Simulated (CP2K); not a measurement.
# C2H6FNSn (SMILES [F][SnH]1[CH2]N[CH2]1): PM6, part 2 of 2

CP2K 2026.2. The steps go on from the part before.

**3. The triplet**

File mol.inp:

```
&FORCE_EVAL
    METHOD QS
    &DFT
        MULTIPLICITY 3
        UKS T
        &QS
            METHOD PM6
            EPS_DEFAULT 1.0E-10
            &SE
                &COULOMB
                    CUTOFF [angstrom] 50
                    RC_RANGE [angstrom] 0
                &END COULOMB
                &EXCHANGE
                    CUTOFF [angstrom] 50
                    RC_RANGE [angstrom] 0
                &END EXCHANGE
            &END SE
        &END QS
        ! cluster boundary conditions
        &POISSON
            PERIODIC NONE
            POISSON_SOLVER ANALYTIC
        &END POISSON
        ! self-consistent field
        &SCF
            SCF_GUESS ATOMIC
            EPS_SCF 1.0E-07
            MAX_SCF 150
            &DIAGONALIZATION
                ALGORITHM STANDARD
            &END DIAGONALIZATION
            &MIXING
                METHOD DIRECT_P_MIXING
                ALPHA 0.4
            &END MIXING
        &END SCF
        &PRINT
            &MOMENTS
                PERIODIC F
                REFERENCE COM
                MAX_MOMENT 1
            &END MOMENTS
            &MO ON
                ENERGIES T
                OCCUPATION_NUMBERS T
                NDIGITS 6
                &EACH
                    QS_SCF 0
                &END EACH
                ADD_LAST NUMERIC
            &END MO
            &HIRSHFELD OFF
            &END HIRSHFELD
        &END PRINT
    &END DFT
    &SUBSYS
        ! vacuum box
        &CELL
            ABC 16.9 16 15.7
            PERIODIC NONE
        &END CELL
        &COORD
            F     -2.867300    -0.163400    -0.029600
            Sn    -1.196400     0.655000     0.407200
            C      0.263600    -0.818900     0.781600
            N      1.144200    -0.704300    -0.444400
            C      0.279100     0.313600    -1.119200
            H     -1.063800     2.170200     1.305600
            H     -0.128600    -1.828400     0.887400
            H      0.942100    -0.546600     1.685100
            H      2.012400    -0.295300    -0.165900
            H     -0.182800    -0.077600    -2.004800
            H      0.863000     1.238600    -1.282500
        &END COORD
        &TOPOLOGY
            &CENTER_COORDINATES
            &END CENTER_COORDINATES
        &END TOPOLOGY
    &END SUBSYS
&END FORCE_EVAL

&GLOBAL
    PROJECT mol
    RUN_TYPE ENERGY
    PRINT_LEVEL MEDIUM
&END GLOBAL
```

The run is started by

```sh
$ OMP_NUM_THREADS=1 cp2k.psmp -i mol.inp -o mol.out
```

Log:

```text
CP2K| version string:                                       CP2K version 2026.2
 CP2K| Input file name                                                   mol.inp

 GLOBAL| Basis set file name                                           BASIS_SET
 GLOBAL| Potential file name                                           POTENTIAL
 GLOBAL| Coordinate file name                                      __STD_INPUT__
 GLOBAL| Method name                                                        CP2K
 GLOBAL| Project name                                                        mol
 GLOBAL| Run type                                                         ENERGY
 GLOBAL| FFT library                                                       FFTW3
 GLOBAL| Diagonalization library                                       ScaLAPACK
 GLOBAL| Global print level                                               MEDIUM
 GLOBAL| Total number of message passing processes                             1
 GLOBAL| Number of threads for this process                                    1
 GLOBAL| CPU model name                          AMD EPYC 7R43 64-Core Processor

 CELL| Volume [angstrom^3]:                                          4245.280000
 CELL| Vector a [angstrom]:      16.900     0.000     0.000   |a| =    16.900000
 CELL| Vector b [angstrom]:       0.000    16.000     0.000   |b| =    16.000000
 CELL| Vector c [angstrom]:       0.000     0.000    15.700   |c| =    15.700000
 CELL| Angle (b,c), alpha [degree]:                                    90.000000
 CELL| Angle (a,c), beta  [degree]:                                    90.000000
 CELL| Angle (a,b), gamma [degree]:                                    90.000000
 CELL| Numerically orthorhombic:                                             YES
 CELL| Periodicity                                                          NONE

 GENERATE|  Preliminary Number of Bonds generated:                             0
 GENERATE|  Achieved consistency in connectivity generation.

                                   2008 - 2015

 SEMIEMPIRICAL|                             Coulomb Integral cutoff/taper values
 SEMIEMPIRICAL| Cutoff [a.u.]                                             94.486
 SEMIEMPIRICAL| Taper  [a.u.]                                             94.486
 SEMIEMPIRICAL| Range  [a.u.]                                              0.000

 SEMIEMPIRICAL|                            Exchange Integral cutoff/taper values
 SEMIEMPIRICAL| Cutoff [a.u.]                                             94.486
 SEMIEMPIRICAL| Taper  [a.u.]                                             94.486
 SEMIEMPIRICAL| Range  [a.u.]                                              0.000

 ATOMIC KIND INFORMATION

  1. Atomic kind: F                                     Number of atoms:       1

     Orbital Basis Set                                           Fluorine_STO-6G

       Number of orbital shell sets:                                           2
       Number of orbital shells:                                               2
       Number of primitive Cartesian functions:                               12
       Number of Cartesian basis functions:                                    4
       Number of spherical basis functions:                                    4
       Norm type:                                                              2

     AE Potential information for                                       Fluorine
       Gaussian exponent of the core charge distribution:               3.858025
       Electronic configuration (s p d ...):                       2   5   0   0

  2. Atomic kind: Sn                                    Number of atoms:       1

     Orbital Basis Set                                                Tin_STO-6G

       Number of orbital shell sets:                                           2
       Number of orbital shells:                                               2
       Number of primitive Cartesian functions:                               12
       Number of Cartesian basis functions:                                    4
       Number of spherical basis functions:                                    4
       Norm type:                                                              2

     AE Potential information for                                            Tin
       Gaussian exponent of the core charge distribution:               1.005986
       Electronic configuration (s p d ...):                       2   2   0   0

  3. Atomic kind: C                                     Number of atoms:       2

     Orbital Basis Set                                             Carbon_STO-6G

       Number of orbital shell sets:                                           2
       Number of orbital shells:                                               2
       Number of primitive Cartesian functions:                               12
       Number of Cartesian basis functions:                                    4
       Number of spherical basis functions:                                    4
       Norm type:                                                              2

     AE Potential information for                                         Carbon
       Gaussian exponent of the core charge distribution:               3.373250
       Electronic configuration (s p d ...):                       2   2   0   0

  4. Atomic kind: N                                     Number of atoms:       1

     Orbital Basis Set                                           Nitrogen_STO-6G

[... 99 lines left out ...]
  Step     Update method      Time    Convergence         Total energy    Change
[... 82 lines left out ...]
  *** SCF run converged in    80 steps ***

  Core-core repulsion energy [eV]:                           2072.82474681614576
  Core Hamiltonian energy [eV]:                             -1731.04249023277953
  Two-electron integral energy [eV]:                        -2776.06988313588090
  Electronic energy [eV]:                                   -3119.07743180071975

  Total energy [eV]:                                        -1046.25268498457399

  Atomic reference energy [eV]:                              1049.56064998613124
  Heat of formation [kcal/mol]:                                76.28349118858486

 MO| ALPHA EIGENVALUES AND OCCUPATION NUMBERS
 MO|
 MO|  Index      Eigenvalue [a.u.]        Eigenvalue [eV]             Occupation
 MO|      1              -1.348186             -36.685998               1.000000
 MO|      2              -1.167233             -31.762022               1.000000
 MO|      3              -0.872163             -23.732757               1.000000
[... 12 lines of this table left out ...]
 MO|     16              -0.214659              -5.841173               1.000000
 MO| Sum:                                                              16.000000
 MO| E(Fermi):           -0.214659 a.u.         -5.841173 eV

 MO| BETA EIGENVALUES AND OCCUPATION NUMBERS
 MO|
 MO|  Index      Eigenvalue [a.u.]        Eigenvalue [eV]             Occupation
 MO|      1              -1.335505             -36.340939               1.000000
 MO|      2              -1.157158             -31.487860               1.000000
 MO|      3              -0.860085             -23.404095               1.000000
[... 10 lines of this table left out ...]
 MO|     14              -0.346861              -9.438557               1.000000
 MO| Sum:                                                              14.000000
 MO| E(Fermi):           -0.346861 a.u.         -9.438557 eV

 POPULATION ANALYSIS

 # Atom  Element  Kind  Atomic population (alpha,beta)   Net charge  Spin moment
      1     F        1           3.852534     3.717518    -0.570051     0.135016
      2     Sn       2           1.734324     1.324555     0.941121     0.409769
      3     C        3           2.385331     2.115625    -0.500956     0.269706
[... 7 lines of this table left out ...]
     11     H        5           0.420904     0.436954     0.142142    -0.016049
 # Total charge and spin        16.000000    14.000000    -0.000000

 SE_DIPOLE| Dipole type                                             non-periodic
 SE_DIPOLE| Moment [a.u.]          -1.72995902      -0.84846768      -0.54764582
 SE_DIPOLE| Moment [Debye]         -4.39711681      -2.15658952      -1.39197669
 SE_DIPOLE| Derivative [a.u.]       0.00000000       0.00000000       0.00000000

 ENERGY| Total FORCE_EVAL ( QS ) energy [hartree]            -38.449080373855757

 MEMORY| Estimated peak process memory [MiB]                                 188

 -------------------------------------------------------------------------------
 ----                             MULTIGRID INFO                            ----
 -------------------------------------------------------------------------------
 total grid count     :          2970              cutoff [a.u.]            1.00

 -------------------------------------------------------------------------------
 -                                                                             -
 -                                T I M I N G                                  -
 -                                                                             -
 -------------------------------------------------------------------------------
 SUBROUTINE                       CALLS  ASD         SELF TIME        TOTAL TIME
                                MAXIMUM       AVERAGE  MAXIMUM  AVERAGE  MAXIMUM
 CP2K                                 1  1.0    0.006    0.006    0.363    0.363
 qs_energies                          1  2.0    0.000    0.000    0.346    0.346
 scf_env_do_scf                       1  3.0    0.000    0.000    0.343    0.343
 scf_env_do_scf_inner_loop           80  4.0    0.006    0.006    0.343    0.343
 qs_scf_new_mos                      80  5.0    0.001    0.001    0.252    0.252
 calculate_dm_sparse                160  6.0    0.000    0.000    0.122    0.122
 cp_dbcsr_plus_fm_fm_t              160  7.0    0.002    0.002    0.122    0.122
 dbcsr_multiply_generic             160  8.0    0.006    0.006    0.099    0.099
 qs_ks_update_qs_env                 80  5.0    0.001    0.001    0.073    0.073
 rebuild_ks_matrix                   80  6.0    0.000    0.000    0.069    0.069
 build_se_fock_matrix                80  7.0    0.001    0.001    0.069    0.069
 eigensolver_simple                 160  6.0    0.010    0.010    0.053    0.053
 build_fock_matrix_coulomb           80  8.0    0.014    0.014    0.053    0.053
 make_m2s                           320  9.0    0.003    0.003    0.044    0.044
 cp_fm_syevd                        160  7.0    0.001    0.001    0.043    0.043
 -------------------------------------------------------------------------------

 -------------------------------------------------------------------------------
```

It took 1.6 s on 1 thread of AMD EPYC 7R43 (Zen 3), shared host; peak memory 0.18 GiB.

**4. Summary of results**

What follows sums up all 2 parts.

Level: PM6.

| quantity | value |
| --- | --- |
| singlet: total energy | -38.55818 Eh |
| singlet: dipole moment | 5.14 D |
| singlet: HOMO energy | -8.62 eV |
| singlet: LUMO energy | -0.03 eV |
| singlet: HOMO–LUMO gap | 8.59 eV |
| singlet: heat of formation | 7.8 kcal/mol |
| triplet: total energy | -38.44908 Eh |
| triplet: dipole moment | 5.09 D |
| triplet: HOMO energy (highest over α and β) | -5.84 eV |
| triplet: heat of formation | 76.3 kcal/mol |
| vertical energy of the triplet above the singlet | 2.969 eV |

In words: At this shape the triplet lies 2.97 eV (286 kJ/mol) above the singlet.
